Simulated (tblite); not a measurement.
# IPEA1-xTB run of C5H10O2 (pivalic acid)

Aim: the electronic atomisation energy of C5H10O2 (pivalic acid) at IPEA1-xTB, from 4 runs. 

The results are computed with tblite 0.8.0.

13 further runs of the same task are left out: 13 set aside as unsound or not needed.

## 1. The molecule

C5H10O2: 17 atoms, total charge 0, spin state singlet. SMILES: `CC(C)(C)C(=O)O`. The coordinates come from a GFN2-xTB relaxation. This is one conformer, not always the lowest.

Bond lengths: C1–C2 1.533 Å, C2–C3 1.528 Å, C2–C4 1.532 Å, C2–C5 1.521 Å, C5–O6 1.201 Å, C5–O7 1.341 Å, C1–H8 1.088 Å, C1–H9 1.088 Å, C1–H10 1.087 Å, C3–H11 1.087 Å, C3–H12 1.087 Å, C3–H13 1.087 Å, C4–H14 1.088 Å, C4–H15 1.087 Å, C4–H16 1.088 Å, O7–H17 0.970 Å. Some angles: C1–C2–C3 110.5°, C1–C2–C4 110.1°, C1–C2–C5 108.3°, C3–C2–C4 110.4°, C3–C2–C5 109.2°, C4–C2–C5 108.3°, C2–C5–O6 125.8°, C2–C5–O7 112.4°, O6–C5–O7 121.8°, C2–C1–H8 109.7°.

## 2. Energy and gradient at IPEA1-xTB

File molecule.xyz:

```xyz
17

C      0.957490    -0.215630     1.171880
C      0.052280    -0.116370    -0.061360
C      0.706250    -0.800980    -1.260240
C     -1.312130    -0.746950     0.236270
C     -0.160130     1.355800    -0.379760
O      0.138160     1.902340    -1.407300
O     -0.735680     2.020200     0.633320
H      1.120470    -1.261010     1.423430
H      1.922120     0.246890     0.973790
H      0.499450     0.282380     2.022440
H      0.072040    -0.713690    -2.138770
H      0.869310    -1.853980    -1.045880
H      1.661210    -0.334740    -1.487830
H     -1.185870    -1.801190     0.472080
H     -1.783490    -0.253090     1.082200
H     -1.967820    -0.662390    -0.627700
H     -0.853670     2.952410     0.393420
```

File run.py:

```python
import json
import numpy as np
from ase.io import read
from tblite.ase import TBLite
from ase.units import Debye

atoms = read("molecule.xyz")
start = atoms.get_positions()

atoms.calc = TBLite(
    method="IPEA1-xTB",
    multiplicity=1,
    accuracy=0.1,
    spin_polarization=1.0,
    verbosity=0,
)
print(f"Energy: {atoms.get_potential_energy():.6f} eV")
print(f"Dipole: {np.linalg.norm(atoms.get_dipole_moment()) / Debye:.4f} D")
for a, q in zip(atoms, atoms.get_charges()):
    print(f"{a.symbol}{a.index + 1} {q:+.4f}")
print("Forces (eV/angstrom):")
for a, F in zip(atoms, atoms.get_forces()):
    print(f"{a.symbol:<2} {F[0]:11.6f} {F[1]:11.6f} {F[2]:11.6f}")
json.dump(dict(energy=atoms.get_potential_energy(), forces=atoms.get_forces().tolist(), dipole=atoms.get_dipole_moment().tolist(), charges=atoms.get_charges().tolist(),
               symbols=atoms.get_chemical_symbols(), start=start.tolist(), final=atoms.positions.tolist()), open("results.json", "w"))
```

Launch:

```
$ python run.py
```

The program printed:

```text
Energy: -740.643911 eV
Dipole: 2.0923 D
C1 -0.0551
C2 +0.0209
C3 -0.0573
C4 -0.0551
C5 +0.2389
O6 -0.3226
O7 -0.2765
H8 +0.0301
H9 +0.0326
H10 +0.0307
H11 +0.0271
H12 +0.0275
H13 +0.0271
H14 +0.0301
H15 +0.0306
H16 +0.0326
H17 +0.2385
Forces (eV/angstrom):
C    -0.085618   -0.084409   -0.132105
C    -0.084465    0.154871    0.150304
C    -0.081749    0.147968    0.102779
C     0.151610   -0.029590   -0.000490
C    -0.474381    0.791451    0.686407
O     0.211957   -0.123740   -0.439204
O     0.366077   -0.538064   -0.576067
H     0.048844   -0.152899    0.086446
H     0.136066    0.094372   -0.022522
H    -0.045524    0.047663    0.146065
H    -0.114894   -0.021253   -0.140312
H     0.037670   -0.146452   -0.006019
H     0.185740    0.048476   -0.024192
H    -0.026573   -0.166080    0.051175
H    -0.089921    0.033550    0.123135
H    -0.106794    0.040551   -0.125989
H    -0.028046   -0.096415    0.120589
```

Run time: 1.5 s. Hardware: 1 thread of Intel Xeon at 2.50GHz (Skylake/Cascade Lake), shared host.

## 3. The C atom: the energy at IPEA1-xTB

File run.py:

```python
import json
import numpy as np
from tblite.interface import Calculator
from tblite.interface import symbols_to_numbers

geometry = """
C      0.000000     0.000000     0.000000
"""
lines = [l.split() for l in geometry.strip().splitlines()]
symbols = [l[0] for l in lines]
numbers = np.array(symbols_to_numbers(symbols))
positions = np.array([l[1:4] for l in lines], float) / 0.5291772

calc = Calculator("IPEA1-xTB", numbers, positions, charge=0, uhf=2)
calc.set("verbosity", 0)
calc.set("accuracy", 0.1)
calc.add("spin-polarization", 1.0)
sp = calc.singlepoint()

print(f"Total energy: {sp.get('energy') * 27.211386:.8f} eV")
eps = np.atleast_2d(sp.get("orbital-energies")) * 27.211386
occ = np.atleast_2d(sp.get("orbital-occupations"))
filled = occ.sum(axis=0) if eps.shape[0] == 1 else occ[0]
homo = np.nonzero(filled > 0.5)[0].max()
print(f"HOMO {eps[0, homo]:.4f} eV")
if homo + 1 < eps.shape[1]:
    print(f"LUMO {eps[0, homo + 1]:.4f} eV, gap {eps[0, homo + 1] - eps[0, homo]:.4f} eV")
mu = sp.get("dipole") * 2.541746
print(f"Dipole moment: {np.linalg.norm(mu):.4f} D, components " + " ".join(f"{c:.4f}" for c in mu))
q = sp.get("charges")
print("Charges:", " ".join(f"{s}{i + 1}={c:+.4f}" for i, (s, c) in enumerate(zip(symbols, q))))
out = {k: np.asarray(sp.get(k)).tolist() for k in ("energy", "gradient", "charges", "dipole", "orbital-energies", "orbital-occupations")}
out.update(symbols=symbols, positions=(positions * 0.529177210903).tolist())
json.dump(out, open("results.json", "w"))
```

Launch:

```
$ python run.py
```

The program printed:

```text
Total energy: -52.77381760 eV
HOMO -11.0111 eV
LUMO -4.7289 eV, gap 6.2822 eV
Dipole moment: 0.0000 D, components 0.0000 0.0000 0.0000
Charges: C1=+0.0000
```

It took 0.29 s on 1 thread of Intel Xeon at 2.50GHz (Skylake/Cascade Lake), shared host.

## 4. The H atom: the energy at IPEA1-xTB

File script.py:

```python
import json
import numpy as np
from ase import Atom, Atoms
from tblite.ase import TBLite
from ase.units import kcal, mol as mol_
from ase.units import Debye

atoms = Atoms([
    Atom("H", (0.000000, 0.000000, 0.000000)),
])
start = atoms.get_positions()

atoms.calc = TBLite(
    method="IPEA1-xTB",
    multiplicity=2,
    accuracy=0.1,
    spin_polarization=1.0,
)
print(f"Potential energy: {atoms.get_potential_energy() / (kcal / mol_):.6f} kcal/mol")
print(f"Dipole: {np.linalg.norm(atoms.get_dipole_moment()) / Debye:.4f} D")
print("Charges:", np.round(atoms.get_charges(), 4))
json.dump(dict(energy=atoms.get_potential_energy(), forces=atoms.get_forces().tolist(), dipole=atoms.get_dipole_moment().tolist(), charges=atoms.get_charges().tolist(),
               symbols=atoms.get_chemical_symbols(), start=start.tolist(), final=atoms.positions.tolist()), open("results.json", "w"))
```

Run the same way, it converges to -0.42249 Eh (log not shown).

## 5. The O atom: a single-point energy at IPEA1-xTB

File xtb_job.py:

```python
"""IPEA1-xTB single point with ASE"""
import json
import numpy as np
from ase import Atoms
from tblite.ase import TBLite
from ase.units import Hartree
from ase.units import Debye

system = Atoms(
    symbols=["O"],
    positions=[
        [0.000000, 0.000000, 0.000000],
    ],
)
start = system.get_positions()

system.calc = TBLite(
    method="IPEA1-xTB",
    multiplicity=3,
    accuracy=0.1,
    spin_polarization=1.0,
    verbosity=0,
)
print(f"Energy: {system.get_potential_energy() / Hartree:.6f} Eh")
print(f"Dipole: {np.linalg.norm(system.get_dipole_moment()) / Debye:.4f} D")
for a, q in zip(system, system.get_charges()):
    print(f"{a.symbol}{a.index + 1} {q:+.4f}")
json.dump(dict(energy=system.get_potential_energy(), forces=system.get_forces().tolist(), dipole=system.get_dipole_moment().tolist(), charges=system.get_charges().tolist(),
               symbols=system.get_chemical_symbols(), start=start.tolist(), final=system.positions.tolist()), open("results.json", "w"))
```

Run the same way, it converges to -4.37365 Eh (log not shown).

## 6. Results

Level: IPEA1-xTB.

| quantity | value |
| --- | --- |
| molecule: total energy | -27.21816 Eh |
| molecule: dipole moment | 2.09 D |
| molecule: largest force on an atom | 1.150 eV/Å |
| C atom: total energy | -1.93940 Eh |
| C atom: dipole moment | 0.00 D |
| C atom: HOMO energy (as the program lists it) | -11.01 eV |
| C atom: LUMO energy (as the program lists it) | -4.73 eV |
| C atom: largest force on an atom | 0.000 eV/Å |
| H atom: total energy | -0.42249 Eh |
| H atom: dipole moment | 0.00 D |
| H atom: largest force on an atom | 0.000 eV/Å |
| O atom: total energy | -4.37365 Eh |
| O atom: dipole moment | 0.00 D |
| O atom: largest force on an atom | 0.000 eV/Å |
| electronic atomisation energy | 123.784 eV |

**Reading.** Taking the molecule apart into free atoms costs 123.78 eV (2855 kcal/mol), before zero-point energy and without spin-orbit coupling. The largest force (molecule) is 1.15 eV/Å: the shape isn't a stationary point for this species at this level. Tight-binding and semi-empirical models aren't fitted to free atoms, so this value can be far from the true one.
